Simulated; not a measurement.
# C6H6N+: geometry at several levels

The task, for C6H6N+: geometry at several levels. Charge +1.

Method: the levels named in each step.

**1. Starting point**

Bond lengths: N1–C2 1.156 Å, C2–C3 1.361 Å, C3–C4 1.375 Å, C4–C5 1.469 Å, C5–C6 1.487 Å, C3–C7 1.467 Å, C6–C7 1.338 Å, N1–H8 0.998 Å, C4–H9 1.075 Å, C5–H10 1.092 Å, C5–H11 1.099 Å, C6–H12 1.074 Å, C7–H13 1.072 Å. Angles (14 of 20 angles, heavy atoms first): N1–C2–C3 177.2°, C2–C3–C4 127.3°, C2–C3–C7 123.5°, C4–C3–C7 109.2°, C3–C4–C5 108.4°, C4–C5–C6 104.2°, C5–C6–C7 110.3°, C3–C7–C6 107.9°, C2–N1–H8 178.9°, C3–C4–H9 126.6°, C5–C4–H9 125.0°, C4–C5–H10 111.8°, C4–C5–H11 111.6°, C6–C5–H10 112.8°.

Coordinates:

```xyz
13

N     2.7955   -0.1181    0.0247
C     1.6391   -0.1249    0.0221
C     0.2798   -0.0663    0.0118
C    -0.6003   -1.0976    0.2383
C    -1.9674   -0.5718    0.1281
C    -1.7794    0.8696   -0.1837
C    -0.4755    1.1636   -0.2531
H     3.7934   -0.1278    0.0165
H    -0.3488   -2.1188    0.4597
H    -2.5400   -0.7355    1.0437
H    -2.5413   -1.0976   -0.6475
H    -2.5945    1.5531   -0.3285
H    -0.0159    2.1099   -0.4608
```

**2. A rough first relaxation, PBE-D4/def2-SVP**

input.yaml reads:

```yaml
crystal:
  periodic: [false, false, false]
  atoms:
    - { symbol: "N", position_ang: [2.79549, -0.11808, 0.02474] }
    - { symbol: C, position_ang: [1.63909, -0.12491, 0.02211] }
    - { symbol: C, position_ang: [0.27985, -0.06633, 0.01176] }
    - { symbol: C, position_ang: [-0.60031, -1.09758, 0.23829] }
    - { symbol: C, position_ang: [-1.9674, -0.57181, 0.12812] }
    - { symbol: C, position_ang: [-1.77937, 0.86955, -0.18373] }
    - { symbol: C, position_ang: [-0.4755, 1.1636, -0.25306] }
    - { symbol: H, position_ang: [3.79338, -0.12777, 0.01649] }
    - { symbol: H, position_ang: [-0.34875, -2.11876, 0.45969] }
    - { symbol: H, position_ang: [-2.54003, -0.73549, 1.04374] }
    - { symbol: H, position_ang: [-2.54126, -1.09764, -0.64752] }
    - { symbol: H, position_ang: [-2.59451, 1.55313, -0.3285] }
    - { symbol: H, position_ang: [-0.0159, 2.10986, -0.4608] }
total_charge: 1
basis:
  gaussian: { orbitals: def2-SVP }
hamiltonian:
  xc: pbe
  dispersion: d4
relax:
  f_tol: 0.03
  max_steps: 200
```

Command:

```bash
dft run input.yaml --threads 4 --pin off --max-ram 10240MiB --backend cpu --events-out ev --progress --plain --runs-dir out
```

What it wrote (excerpt; [...] marks lines left out):

```text
Warning: RAYON_NUM_THREADS=4 ignored (pool sized by the plan → 4); use --threads N
[...]
Functional definition: PBE
[...]
1468 factors; their error is unknown
[...]
mean field -7785.26576618 eV, -286.1032398643 hartree, gradient 1.2e-5 eV, S^2 0.000000; 0 other end points of the search recorded, 0 dependent functions left out
[...]
reference -7785.26580415 eV, -286.1032412598 hartree; 24, 24 occupied and 104, 104 virtual orbitals, 1468 factors
relax step   1: F+E_penalty+E_count = -7785.54584890 eV  Δ(F+E_penalty+E_count) = +0.000e0 eV  max|allowed force component| = 1.151e0 eV/Å  Δτ_max = 0.0000 Å  (34 SCF iters, accepted)
[...]
relax step   6: F+E_penalty+E_count = -7785.68773902 eV  Δ(F+E_penalty+E_count) = -2.476e-4 eV  max|allowed force component| = 4.983e-2 eV/Å  Δτ_max = 0.0099 Å  (35 SCF iters, accepted)
[...]
relax step   7: F+E_penalty+E_count = -7785.68777920 eV  Δ(F+E_penalty+E_count) = -4.018e-5 eV  max|allowed force component| = 1.864e-2 eV/Å  Δτ_max = 0.0032 Å  (36 SCF iters, accepted)
1468 factors; their error is unknown
mean field -7785.41100587 eV, -286.1085773244 hartree, gradient 2.3e-5 eV, S^2 0.000000; 1 other end points of the search recorded, 0 dependent functions left out
[...]
reference -7785.41104443 eV, -286.1085787416 hartree; 24, 24 occupied and 104, 104 virtual orbitals, 1468 factors
Total energy: -7785.68781776 eV, -286.1187499741 hartree
Atom 0 at     2.831833    -0.182504     0.033896 Å, force    -0.018643     0.007932    -0.001934 eV/Å
Atom 1 at     1.665689    -0.112603     0.021246 Å, force     0.013083     0.002391    -0.001206 eV/Å
Atom 2 at     0.272838    -0.010032     0.002009 Å, force     0.002170    -0.000894    -0.011565 eV/Å
Atom 3 at    -0.575854    -1.083824     0.234650 Å, force    -0.004227     0.005165     0.004576 eV/Å
Atom 4 at    -1.965701    -0.573016     0.126139 Å, force    -0.013883    -0.007108     0.002791 eV/Å
Atom 5 at    -1.822069     0.883259    -0.188242 Å, force     0.015761    -0.012014    -0.005229 eV/Å
Atom 6 at    -0.506773     1.219069    -0.264144 Å, force     0.004079     0.015215     0.008346 eV/Å
Atom 7 at     3.849537    -0.244170     0.043009 Å, force    -0.000723    -0.005297     0.002070 eV/Å
Atom 8 at    -0.284463    -2.119134     0.457745 Å, force    -0.003227    -0.000098     0.000500 eV/Å
Atom 9 at    -2.539802    -0.770578     1.065131 Å, force     0.002231    -0.002674     0.000394 eV/Å
Atom 10 at    -2.540789    -1.139803    -0.647508 Å, force     0.001056    -0.000062     0.001241 eV/Å
Atom 11 at    -2.667902     1.568147    -0.334627 Å, force     0.000634    -0.001540    -0.000702 eV/Å
Atom 12 at    -0.071765     2.202959    -0.477975 Å, force     0.001691    -0.001017     0.000717 eV/Å
Dipole moment:     0.816158    -0.273807     0.056544 e Å
```

It took 11 s on 4 threads of Arm Neoverse V1, shared host; peak memory 0.17 GiB.

The steps of the relaxation:

```
step  E - E(step 1) (eV)  largest force component (eV/Å)
   1              0.0000                          1.1508
   2             -0.1254                          0.6282
   3             -0.1390                          0.1124
   4             -0.1392                          0.3708
   5             -0.1416                          0.0749
   6             -0.1419                          0.0498
   7             -0.1419                          0.0186
```

Step 1 is the start.

Before: Bond lengths: N1–C2 1.156 Å, C2–C3 1.361 Å, C3–C4 1.375 Å, C4–C5 1.469 Å, C5–C6 1.487 Å, C3–C7 1.467 Å, C6–C7 1.338 Å, N1–H8 0.998 Å, C4–H9 1.075 Å, C5–H10 1.092 Å, C5–H11 1.099 Å, C6–H12 1.074 Å, C7–H13 1.072 Å. Angles (14 of 20 angles, heavy atoms first): N1–C2–C3 177.2°, C2–C3–C4 127.3°, C2–C3–C7 123.5°, C4–C3–C7 109.2°, C3–C4–C5 108.4°, C4–C5–C6 104.2°, C5–C6–C7 110.3°, C3–C7–C6 107.9°, C2–N1–H8 178.9°, C3–C4–H9 126.6°, C5–C4–H9 125.0°, C4–C5–H10 111.8°, C4–C5–H11 111.6°, C6–C5–H10 112.8°.

After: Bond lengths: N1–C2 1.168 Å, C2–C3 1.397 Å, C3–C4 1.388 Å, C4–C5 1.485 Å, C5–C6 1.497 Å, C3–C7 1.480 Å, C6–C7 1.360 Å, N1–H8 1.020 Å, C4–H9 1.098 Å, C5–H10 1.118 Å, C5–H11 1.118 Å, C6–H12 1.098 Å, C7–H13 1.097 Å. Angles (14 of 20 angles, heavy atoms first): N1–C2–C3 179.2°, C2–C3–C4 123.4°, C2–C3–C7 126.1°, C4–C3–C7 110.5°, C3–C4–C5 107.1°, C4–C5–C6 105.1°, C5–C6–C7 110.2°, C3–C7–C6 107.1°, C2–N1–H8 179.9°, C3–C4–H9 126.9°, C5–C4–H9 126.0°, C4–C5–H10 111.0°, C4–C5–H11 111.0°, C6–C5–H10 113.4°.

**3. Relaxation, HF/STO-3G**

input.yaml reads:

```yaml
crystal:
  periodic: [false, false, false]
  atoms:
    - { symbol: "N", position_ang: [2.83183319, -0.18250371, 0.0338959] }
    - { symbol: C, position_ang: [1.66568906, -0.11260326, 0.02124614] }
    - { symbol: C, position_ang: [0.27283808, -0.01003165, 0.00200875] }
    - { symbol: C, position_ang: [-0.57585387, -1.08382403, 0.23465019] }
    - { symbol: C, position_ang: [-1.96570119, -0.57301619, 0.12613927] }
    - { symbol: C, position_ang: [-1.82206929, 0.88325882, -0.18824246] }
    - { symbol: C, position_ang: [-0.50677293, 1.21906888, -0.26414424] }
    - { symbol: H, position_ang: [3.84953653, -0.24417027, 0.04300874] }
    - { symbol: H, position_ang: [-0.28446279, -2.11913421, 0.45774549] }
    - { symbol: H, position_ang: [-2.5398016, -0.77057771, 1.06513134] }
    - { symbol: H, position_ang: [-2.54078885, -1.13980339, -0.64750772] }
    - { symbol: H, position_ang: [-2.66790168, 1.56814742, -0.33462655] }
    - { symbol: H, position_ang: [-0.07176465, 2.20295931, -0.47797485] }
total_charge: 1
basis:
  gaussian: { orbitals: STO-3G }
hamiltonian:
  xc: hf
relax:
  f_tol: 0.004
  max_steps: 150
```

Command:

```bash
dft run input.yaml --threads 4 --pin off --max-ram 10240MiB --backend cpu --events-out ev --progress --plain --runs-dir out
```

What it wrote (excerpt; [...] marks lines left out):

```text
Warning: RAYON_NUM_THREADS=4 ignored (pool sized by the plan → 4); use --threads N
[...]
Functional definition: HF
[...]
633 factors; integrals over basis functions are off by at most 1.5e-5 eV
[...]
mean field -7656.50355004 eV, -281.3713156996 hartree, gradient 2.9e-5 eV, S^2 0.000000; 0 other end points of the search recorded, 0 dependent functions left out
[...]
reference -7656.50355004 eV, -281.3713156996 hartree; 24, 24 occupied and 17, 17 virtual orbitals, 633 factors
relax step   1: F+E_penalty+E_count = -7656.50355004 eV  Δ(F+E_penalty+E_count) = +0.000e0 eV  max|allowed force component| = 3.729e0 eV/Å  Δτ_max = 0.0000 Å  (34 SCF iters, accepted)
[...]
relax step   7: F+E_penalty+E_count = -7656.75726894 eV  Δ(F+E_penalty+E_count) = -3.053e-5 eV  max|allowed force component| = 8.155e-3 eV/Å  Δτ_max = 0.0035 Å  (32 SCF iters, accepted)
[...]
Atom 3 at    -0.567447    -1.080325     0.233309 Å, force    -0.002548     0.000677    -0.000193 eV/Å
Atom 4 at    -1.999538    -0.581402     0.128012 Å, force    -0.002558    -0.001229     0.000700 eV/Å
Atom 5 at    -1.813992     0.894665    -0.191238 Å, force     0.000704    -0.000030    -0.000606 eV/Å
Atom 6 at    -0.533405     1.205573    -0.260720 Å, force     0.000885     0.000567     0.000281 eV/Å
Atom 7 at     3.873079    -0.220223     0.039393 Å, force     0.000267     0.002416     0.000461 eV/Å
Atom 8 at    -0.291990    -2.109933     0.455316 Å, force     0.001348     0.000094    -0.000059 eV/Å
Atom 9 at    -2.535273    -0.746010     1.067122 Å, force     0.000406    -0.000091    -0.000334 eV/Å
Atom 10 at    -2.538322    -1.118670    -0.657541 Å, force     0.000525     0.000159     0.000307 eV/Å
Atom 11 at    -2.652877     1.564408    -0.334500 Å, force     0.000717     0.000547    -0.000020 eV/Å
Atom 12 at    -0.078349     2.163614    -0.468536 Å, force    -0.001344     0.000685    -0.000186 eV/Å
Dipole moment:     1.240346    -0.323065     0.067372 e Å
```

Run time: 3.4 s. Hardware: 4 threads of Arm Neoverse V1, shared host; peak memory 0.097 GiB.

The steps of the relaxation:

| step | energy from step 1 (eV) | largest force component (eV/Å) |
| --- | --- | --- |
| 1 | 0.0000 | 3.7287 |
| 2 | -0.2330 | 0.9627 |
| 3 | -0.2518 | 0.1867 |
| 4 | -0.2512 | 0.1702 |
| 5 | -0.2536 | 0.0220 |
| 6 | -0.2537 | 0.0100 |
| 7 | -0.2537 | 0.0082 |
| 8 | -0.2537 | 0.0034 |

Step 1 is the start. Step 4 was tried and not accepted.

Before: Bond lengths: N1–C2 1.168 Å, C2–C3 1.397 Å, C3–C4 1.388 Å, C4–C5 1.485 Å, C5–C6 1.497 Å, C3–C7 1.480 Å, C6–C7 1.360 Å, N1–H8 1.020 Å, C4–H9 1.098 Å, C5–H10 1.118 Å, C5–H11 1.118 Å, C6–H12 1.098 Å, C7–H13 1.097 Å. Angles (14 of 20 angles, heavy atoms first): N1–C2–C3 179.2°, C2–C3–C4 123.4°, C2–C3–C7 126.1°, C4–C3–C7 110.5°, C3–C4–C5 107.1°, C4–C5–C6 105.1°, C5–C6–C7 110.2°, C3–C7–C6 107.1°, C2–N1–H8 179.9°, C3–C4–H9 126.9°, C5–C4–H9 126.0°, C4–C5–H10 111.0°, C4–C5–H11 111.0°, C6–C5–H10 113.4°.

After: Bond lengths: N1–C2 1.154 Å, C2–C3 1.442 Å, C3–C4 1.342 Å, C4–C5 1.520 Å, C5–C6 1.522 Å, C3–C7 1.497 Å, C6–C7 1.320 Å, N1–H8 1.032 Å, C4–H9 1.089 Å, C5–H10 1.094 Å, C5–H11 1.094 Å, C6–H12 1.083 Å, C7–H13 1.081 Å. Angles (14 of 20 angles, heavy atoms first): N1–C2–C3 179.5°, C2–C3–C4 124.4°, C2–C3–C7 124.8°, C4–C3–C7 110.8°, C3–C4–C5 108.0°, C4–C5–C6 102.6°, C5–C6–C7 111.0°, C3–C7–C6 107.6°, C2–N1–H8 179.9°, C3–C4–H9 127.8°, C5–C4–H9 124.3°, C4–C5–H10 110.6°, C4–C5–H11 110.6°, C6–C5–H10 112.7°.

**4. Relaxation, HF/6-31G***

input.yaml, as its differences from that of step 3:

```diff
@@ -18,3 +18,3 @@
 basis:
-  gaussian: { orbitals: STO-3G }
+  gaussian: { orbitals: "6-31G*" }
 hamiltonian:
```

Command:

```bash
dft run input.yaml --threads 4 --pin off --max-ram 10240MiB --backend cpu --events-out ev --progress --plain --runs-dir out
```

What it wrote:

```text
Warning: RAYON_NUM_THREADS=4 ignored (pool sized by the plan → 4); use --threads N
The last accepted step is kept in <dir> (removed where the run ends without a failure and the disk answers)
Engine: dft, aarch64-unknown-linux-gnu
[... 1 set-up line as earlier in the session ...]
  exchange = exact_x
  correlation = 0
1346 factors; integrals over basis functions are off by at most 3.9e-4 eV
mean field evaluation 1: about -7746.2954 eV, gradient 4.1e1 eV
mean field evaluation 2: about -7746.4478 eV, gradient 4.1e1 eV
mean field evaluation 4: about -7750.8460 eV, gradient 5.2e0 eV
mean field evaluation 8: about -7750.9398 eV, gradient 5.0e-1 eV
mean field evaluation 16: about -7737.0348 eV, gradient 4.7e1 eV
mean field -7750.94245466 eV, -284.8418814311 hartree, gradient 3.2e-5 eV, S^2 0.000000; 0 other end points of the search recorded, 0 dependent functions left out
the calculation of the forces begins
reference -7750.94245466 eV, -284.8418814311 hartree; 24, 24 occupied and 93, 93 virtual orbitals, 1346 factors
relax step   1: F+E_penalty+E_count = -7750.94245466 eV  Δ(F+E_penalty+E_count) = +0.000e0 eV  max|allowed force component| = 5.338e0 eV/Å  Δτ_max = 0.0000 Å  (48 SCF iters, accepted)
these checks for a lower state are left out or cut short: starts, cluster_reference, orbital_swaps, neighbouring_geometries, increment
1346 factors; integrals over basis functions are off by at most 3.6e-4 eV
mean field -7751.20194942 eV, -284.8514176879 hartree, gradient 5.0e-5 eV, S^2 0.000000; 0 other end points of the search recorded, 0 dependent functions left out
the calculation of the forces begins
reference -7751.20194942 eV, -284.8514176879 hartree; 24, 24 occupied and 93, 93 virtual orbitals, 1346 factors
relax step   2: F+E_penalty+E_count = -7751.20194942 eV  Δ(F+E_penalty+E_count) = -2.595e-1 eV  max|allowed force component| = 1.314e0 eV/Å  Δτ_max = 0.0665 Å  (39 SCF iters, accepted)
these checks for a lower state are left out or cut short: starts, cluster_reference, orbital_swaps, neighbouring_geometries, increment
1346 factors; integrals over basis functions are off by at most 3.5e-4 eV
mean field evaluation 32: about -7751.2189 eV, gradient 8.1e-4 eV
mean field -7751.21892095 eV, -284.8520413801 hartree, gradient 4.5e-5 eV, S^2 0.000000; 0 other end points of the search recorded, 0 dependent functions left out
the calculation of the forces begins
reference -7751.21892095 eV, -284.8520413801 hartree; 24, 24 occupied and 93, 93 virtual orbitals, 1346 factors
relax step   3: F+E_penalty+E_count = -7751.21892095 eV  Δ(F+E_penalty+E_count) = -1.697e-2 eV  max|allowed force component| = 1.353e-1 eV/Å  Δτ_max = 0.0131 Å  (40 SCF iters, accepted)
these checks for a lower state are left out or cut short: starts, cluster_reference, orbital_swaps, neighbouring_geometries, increment
1346 factors; integrals over basis functions are off by at most 3.5e-4 eV
mean field -7751.21928005 eV, -284.8520545768 hartree, gradient 4.5e-5 eV, S^2 0.000000; 0 other end points of the search recorded, 0 dependent functions left out
the calculation of the forces begins
reference -7751.21928005 eV, -284.8520545768 hartree; 24, 24 occupied and 93, 93 virtual orbitals, 1346 factors
relax step   4: F+E_penalty+E_count = -7751.21928005 eV  Δ(F+E_penalty+E_count) = -3.591e-4 eV  max|allowed force component| = 8.350e-2 eV/Å  Δτ_max = 0.0119 Å  (40 SCF iters, accepted)
these checks for a lower state are left out or cut short: starts, cluster_reference, orbital_swaps, neighbouring_geometries, increment
1346 factors; integrals over basis functions are off by at most 3.5e-4 eV
mean field -7751.21984195 eV, -284.8520752261 hartree, gradient 1.3e-5 eV, S^2 0.000000; 0 other end points of the search recorded, 0 dependent functions left out
the calculation of the forces begins
reference -7751.21984195 eV, -284.8520752261 hartree; 24, 24 occupied and 93, 93 virtual orbitals, 1346 factors
relax step   5: F+E_penalty+E_count = -7751.21984195 eV  Δ(F+E_penalty+E_count) = -5.619e-4 eV  max|allowed force component| = 1.998e-2 eV/Å  Δτ_max = 0.0068 Å  (31 SCF iters, accepted)
these checks for a lower state are left out or cut short: starts, cluster_reference, orbital_swaps, neighbouring_geometries, increment
1346 factors; integrals over basis functions are off by at most 3.5e-4 eV
mean field -7751.21986443 eV, -284.8520760522 hartree, gradient 9.0e-6 eV, S^2 0.000000; 0 other end points of the search recorded, 0 dependent functions left out
the calculation of the forces begins
reference -7751.21986443 eV, -284.8520760522 hartree; 24, 24 occupied and 93, 93 virtual orbitals, 1346 factors
relax step   6: F+E_penalty+E_count = -7751.21986443 eV  Δ(F+E_penalty+E_count) = -2.248e-5 eV  max|allowed force component| = 1.191e-2 eV/Å  Δτ_max = 0.0015 Å  (30 SCF iters, accepted)
these checks for a lower state are left out or cut short: starts, cluster_reference, orbital_swaps, neighbouring_geometries, increment
1346 factors; integrals over basis functions are off by at most 3.5e-4 eV
mean field -7751.21987144 eV, -284.8520763098 hartree, gradient 5.8e-5 eV, S^2 0.000000; 0 other end points of the search recorded, 0 dependent functions left out
the calculation of the forces begins
reference -7751.21987144 eV, -284.8520763098 hartree; 24, 24 occupied and 93, 93 virtual orbitals, 1346 factors
relax step   7: F+E_penalty+E_count = -7751.21987144 eV  Δ(F+E_penalty+E_count) = -7.008e-6 eV  max|allowed force component| = 2.764e-3 eV/Å  Δτ_max = 0.0004 Å  (24 SCF iters, accepted)
1346 factors; integrals over basis functions are off by at most 3.5e-4 eV
mean field evaluation 64: about -7751.1313 eV, gradient 5.1e0 eV
mean field -7751.21987144 eV, -284.8520763098 hartree, gradient 5.8e-5 eV, S^2 0.000000; 1 other end points of the search recorded, 0 dependent functions left out
the calculation of the forces begins
reference -7751.21987144 eV, -284.8520763098 hartree; 24, 24 occupied and 93, 93 virtual orbitals, 1346 factors
Total energy: -7751.21987144 eV, -284.8520763098 hartree
Atom 0 at     2.794509    -0.192205     0.035583 Å, force     0.000136    -0.001790     0.000056 eV/Å
Atom 1 at     1.666939    -0.121113     0.022211 Å, force     0.000554     0.002065    -0.000307 eV/Å
Atom 2 at     0.258315    -0.017604     0.002338 Å, force    -0.001076     0.002764    -0.001011 eV/Å
Atom 3 at    -0.555148    -1.063426     0.229662 Å, force     0.000149     0.000317     0.000026 eV/Å
Atom 4 at    -1.966611    -0.578302     0.127241 Å, force     0.001239    -0.002561     0.000894 eV/Å
Atom 5 at    -1.807359     0.883479    -0.188906 Å, force    -0.000282     0.001212    -0.000343 eV/Å
Atom 6 at    -0.525439     1.213095    -0.262296 Å, force     0.000347    -0.000571     0.000348 eV/Å
Atom 7 at     3.788506    -0.257096     0.047584 Å, force    -0.000078    -0.000381     0.000323 eV/Å
Atom 8 at    -0.266769    -2.073733     0.447458 Å, force    -0.000447     0.000453    -0.000095 eV/Å
Atom 9 at    -2.501138    -0.753718     1.058967 Å, force    -0.000635    -0.000326    -0.000371 eV/Å
Atom 10 at    -2.504142    -1.122450    -0.647067 Å, force    -0.000568    -0.000045     0.000316 eV/Å
Atom 11 at    -2.637143     1.546868    -0.330822 Å, force     0.000011    -0.000440     0.000026 eV/Å
Atom 12 at    -0.099738     2.173974    -0.470624 Å, force     0.000651    -0.000696     0.000138 eV/Å
Dipole moment:     1.008291    -0.319969     0.067269 e Å
```

Run time: 8.5 s. Hardware: 4 threads of Arm Neoverse V1, shared host; peak memory 0.26 GiB.

The steps of the relaxation:

```
step  E - E(step 1) (eV)  largest force component (eV/Å)
   1              0.0000                          5.3379
   2             -0.2595                          1.3136
   3             -0.2765                          0.1353
   4             -0.2768                          0.0835
   5             -0.2774                          0.0200
   6             -0.2774                          0.0119
   7             -0.2774                          0.0028
```

Step 1 is the start.

Before: Bond lengths: N1–C2 1.168 Å, C2–C3 1.397 Å, C3–C4 1.388 Å, C4–C5 1.485 Å, C5–C6 1.497 Å, C3–C7 1.480 Å, C6–C7 1.360 Å, N1–H8 1.020 Å, C4–H9 1.098 Å, C5–H10 1.118 Å, C5–H11 1.118 Å, C6–H12 1.098 Å, C7–H13 1.097 Å. Angles (14 of 20 angles, heavy atoms first): N1–C2–C3 179.2°, C2–C3–C4 123.4°, C2–C3–C7 126.1°, C4–C3–C7 110.5°, C3–C4–C5 107.1°, C4–C5–C6 105.1°, C5–C6–C7 110.2°, C3–C7–C6 107.1°, C2–N1–H8 179.9°, C3–C4–H9 126.9°, C5–C4–H9 126.0°, C4–C5–H10 111.0°, C4–C5–H11 111.0°, C6–C5–H10 113.4°.

After: Bond lengths: N1–C2 1.130 Å, C2–C3 1.413 Å, C3–C4 1.344 Å, C4–C5 1.496 Å, C5–C6 1.504 Å, C3–C7 1.483 Å, C6–C7 1.326 Å, N1–H8 0.996 Å, C4–H9 1.073 Å, C5–H10 1.088 Å, C5–H11 1.088 Å, C6–H12 1.072 Å, C7–H13 1.071 Å. Angles (14 of 20 angles, heavy atoms first): N1–C2–C3 179.4°, C2–C3–C4 123.0°, C2–C3–C7 126.2°, C4–C3–C7 110.9°, C3–C4–C5 107.9°, C4–C5–C6 103.3°, C5–C6–C7 110.8°, C3–C7–C6 107.1°, C2–N1–H8 179.9°, C3–C4–H9 127.2°, C5–C4–H9 124.9°, C4–C5–H10 110.6°, C4–C5–H11 110.6°, C6–C5–H10 112.9°.

(Part 1 of 2 ends here.)
